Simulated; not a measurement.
# ScW3: a trial structure relaxed, part 3 of 3

Aim: relax a trial structure of ScW3 and see where it ends.

DFT PBE, scalar-relativistic, plane waves, PAW. The steps go on from the part before.

## (4) Spin check on a coarse mesh

The input, input.yaml:

```yaml
crystal:
  lattice:
    - [5.1565350253, 0.0, 0.0]
    - [0.0, 5.1565350253, 0.0]
    - [0.0, 0.0, 5.1565350253]
  atoms:
    - { symbol: Sc, position: [0.0, 0.0, 0.0], spin: 1.0 }
    - { symbol: Sc, position: [0.5, 0.5, 0.5], spin: 1.0 }
    - { symbol: W, position: [0.25, 0.0, 0.5] }
    - { symbol: W, position: [0.5, 0.75, 0.0] }
    - { symbol: W, position: [0.75, 0.0, 0.5] }
    - { symbol: W, position: [0.5, 0.25, 0.0] }
    - { symbol: W, position: [0.0, 0.5, 0.75] }
    - { symbol: W, position: [0.0, 0.5, 0.25] }
basis:
  ecutwfc: 420
kpoints:
  mp_grid: { grid: [4, 4, 4] }
hamiltonian:
  xc: pbe
scf:
  occupations: { method: gaussian, width: 0.1 }
  lower_state_search: "off"
output:
  forces: true
  stress: true
  eigenvalues: true
  populations: true
magnetization:
  spin_polarized: true
```

Run with:

```sh
$ dft run input.yaml --threads 1 --pin off --max-ram 2560MiB --backend cpu --events-out ev --progress --plain --runs-dir out
```

Standard output, cut to the lines that bear on the results:

```text
[...]
SCF converged after 13 iterations
Magnetization: 0.0000 μB (53.0000 up, 53.0000 down)
Absolute magnetization: 0.0000 μB (∫|ρ↑−ρ↓|, with the PAW one-centre terms)
Spin contamination: 0.0000 ħ² per cell (⟨S²⟩ above its minimum at these occupations)
[...]
Free energy (F): -66578.114866 eV
[...]
E sigma→0 (E₀):  -66578.108891 eV
Entropy (-TS):   -0.011950 eV (-1.494 meV/atom)
Fermi energy:    18.580830 eV
[...]
  P = ⅓ Tr σ = 0.1464 GPa (1.464 kbar)
--- Band table (eV; the first three rows and the last of 20) ---
[...]
--- Löwdin populations: 8 sites ---
  site symbol       q [e]    m [muB]
     0     Sc     10.7754    -0.0000
     1     Sc     10.7754    -0.0000
     2      W     13.9162     0.0000
     3      W     13.9162     0.0000
     4      W     13.9162     0.0000
     5      W     13.9162     0.0000
     6      W     13.9162     0.0000
     7      W     13.9162     0.0000
  spilling = 0.008983 (of n_electrons = 106.000000)
```

Wall time 23 s (1 thread of Intel Xeon at 2.70GHz, shared host); peak memory 0.51 GiB.

Site by site:

```csv
atom,Löwdin electrons
Sc1,10.78
Sc2,10.78
W3,13.92
W4,13.92
W5,13.92
W6,13.92
W7,13.92
W8,13.92
```

The Löwdin counts miss 0.95 of the 106 electrons, which the atomic orbitals do not span, so they are no charges.

The same cell is solved with trial moments on Sc. The largest site moment that stays is 0.00 μB and the cell's total 0.00 μB. The workflow keeps spin only above 0.25 μB on a site, so the next run goes without spin.

## (5) Final relaxation

The end of the coarse run is made exact in the group found at a tolerance of 0.06 Å and reduced to its primitive cell.

The input, input.yaml:

```yaml
crystal:
  lattice:
    - [5.1565350253, 0.0, 0.0]
    - [0.0, 5.1565350253, 0.0]
    - [0.0, 0.0, 5.1565350253]
  atoms:
    - { symbol: Sc, position: [0.0, 0.0, 0.0] }
    - { symbol: Sc, position: [0.5, 0.5, 0.5] }
    - { symbol: W, position: [0.25, 0.0, 0.5] }
    - { symbol: W, position: [0.5, 0.75, 0.0] }
    - { symbol: W, position: [0.75, 0.0, 0.5] }
    - { symbol: W, position: [0.5, 0.25, 0.0] }
    - { symbol: W, position: [0.0, 0.5, 0.75] }
    - { symbol: W, position: [0.0, 0.5, 0.25] }
basis:
  ecutwfc: 420
kpoints:
  mp_grid: { grid: [8, 8, 8] }
hamiltonian:
  xc: pbe
scf:
  occupations: { method: gaussian, width: 0.1 }
output:
  forces: true
  stress: true
  eigenvalues: true
relax:
  adjacent_minimum: "off"
  f_tol: 0.01
  max_steps: 80
  cell: { stress_tol: 0.05 }
```

Run with:

```sh
$ dft run input.yaml --threads 1 --pin off --max-ram 2560MiB --backend cpu --events-out ev --progress --plain --runs-dir out
```

Standard output, cut to the lines that bear on the results:

```text
Warning: RAYON_NUM_THREADS=1 ignored (pool sized by the plan → 1); use --threads N
[...]
[... 4 set-up lines as earlier in the session ...]
[...]
Crystal: 8 atoms, lattice volume = 137.112 Å³
[...]
  cell:  # Å, volume = 137.1115 Å³
    - [5.1565350253, 0.0, 0.0]
    - [0.0, 5.1565350253, 0.0]
    - [0.0, 0.0, 5.1565350253]
  atoms:
    - { symbol: Sc, position: [0.0, 0.0, 0.0] }
    - { symbol: Sc, position: [0.5, 0.5, 0.5] }
    - { symbol: W, position: [0.25, 0.0, 0.5] }
    - { symbol: W, position: [0.5, 0.7500000000000001, 0.0] }
    - { symbol: W, position: [0.7500000000000001, 0.0, 0.5] }
    - { symbol: W, position: [0.5, 0.25, 0.0] }
    - { symbol: W, position: [0.0, 0.5, 0.7500000000000001] }
    - { symbol: W, position: [0.0, 0.5, 0.25] }
```

It took 50 s on 1 thread of Intel Xeon at 2.70GHz, shared host; peak memory 0.57 GiB.

The steps of the relaxation:

| step | energy from step 1 (eV/cell) | largest force component (eV/Å) | pressure (GPa) | volume (Å³) |
| --- | --- | --- | --- | --- |
| 1 | 0.0000 | 0.0000 | 0.02 | 137.11 |
| 2 | 0.0000 | 0.0000 | 0.02 | 137.11 |

Step 1 is the start. Step 2 repeats the geometry before it on a plane-wave basis chosen anew for that cell, so its energy need not be comparable with the rows above.

|  | before | after | change |
| --- | --- | --- | --- |
| a (Å) | 5.157 | 5.157 | 0.0 % |
| b (Å) | 5.157 | 5.157 | 0.0 % |
| c (Å) | 5.157 | 5.157 | 0.0 % |
| volume (Å³/atom) | 17.14 | 17.14 | 0.0 % |
| shortest distance (Å) | 2.578 | 2.578 | 0.0 % |
| space group (0.01 Å) | Pm-3n | Pm-3n | same |

The run keeps the 48 symmetry operations of the start, so it could not have lowered the symmetry.

## (6) Changing settings: chi_scale 0.0

Edit input.yaml of step 5 so:

```diff
@@ -22,10 +22,6 @@
   occupations: { method: gaussian, width: 0.1 }
+  initial_density: { chi_scale: 0.0 }
 output:
   forces: true
+  eigenvalues: true
   stress: true
-  eigenvalues: true
-relax:
-  adjacent_minimum: "off"
-  f_tol: 0.01
-  max_steps: 80
-  cell: { stress_tol: 0.05 }
```

Run with:

```sh
$ dft run input.yaml --threads 1 --pin off --max-ram 2560MiB --backend cpu --events-out ev --progress --plain --runs-dir out
```

Standard output, cut to the lines that bear on the results:

```text
Warning: RAYON_NUM_THREADS=1 ignored (pool sized by the plan → 1); use --threads N
[...]
[... 4 set-up lines as earlier in the session ...]
[...]
Crystal: 8 atoms, lattice volume = 137.112 Å³
[...]
  atom   5  W      0.00000000    -0.00000000     0.00000000
  atom   6  W      0.00000000     0.00000000     0.00000000
  atom   7  W      0.00000000     0.00000000     0.00000000
  atom   8  W      0.00000000    -0.00000000     0.00000000
[...]
--- Stress (GPa, compression-positive) ---
        0.019741       0.000000       0.000000
       -0.000000       0.019741      -0.000000
        0.000000       0.000000       0.019741
  P = ⅓ Tr σ = 0.0197 GPa (0.197 kbar)
--- Band table (eV; the first three rows and the last of 35) ---
[...]
```

It took 26 s on 1 thread of Intel Xeon at 2.70GHz, shared host; peak memory 0.54 GiB.

```csv
run,ending,energy change,pressure (GPa),gap (eV),force (eV/Å),cycles,time
step 5,converged,0,0.0,0.00,0.00,-,50 s
variant,converged,0.0 meV/atom,0.0,0.00,0.00,7,26 s
```

Same state: the changed start leaves the energy within 0.5 meV/atom.

## (7) Results

The summary covers parts 1 to 3. Changes of volume or cell count from the first structure of part 1.

| quantity | value |
| --- | --- |
| symmetry at the end (tolerance 0.05 Å) | space group Pm-3n (No. 223) |
| conventional cell | a = 5.157 Å, b = 5.157 Å, c = 5.157 Å, α = 90.00°, β = 90.00°, γ = 90.00° |
| volume | 17.14 Å³/atom |
| energy over the elements | +0.32 eV/atom |
| gap on the mesh | none (metal) |

The space group Pm-3n (No. 223) is kept, and the volume per atom shrinks by 5.2 % from the first guess. The formation energy is positive, so the separate elements lie lower. No finished test with a distortion of lower symmetry is shown, so the end may be a saddle point. The runs treat W without spin-orbit coupling. Other magnetic orders were not searched.
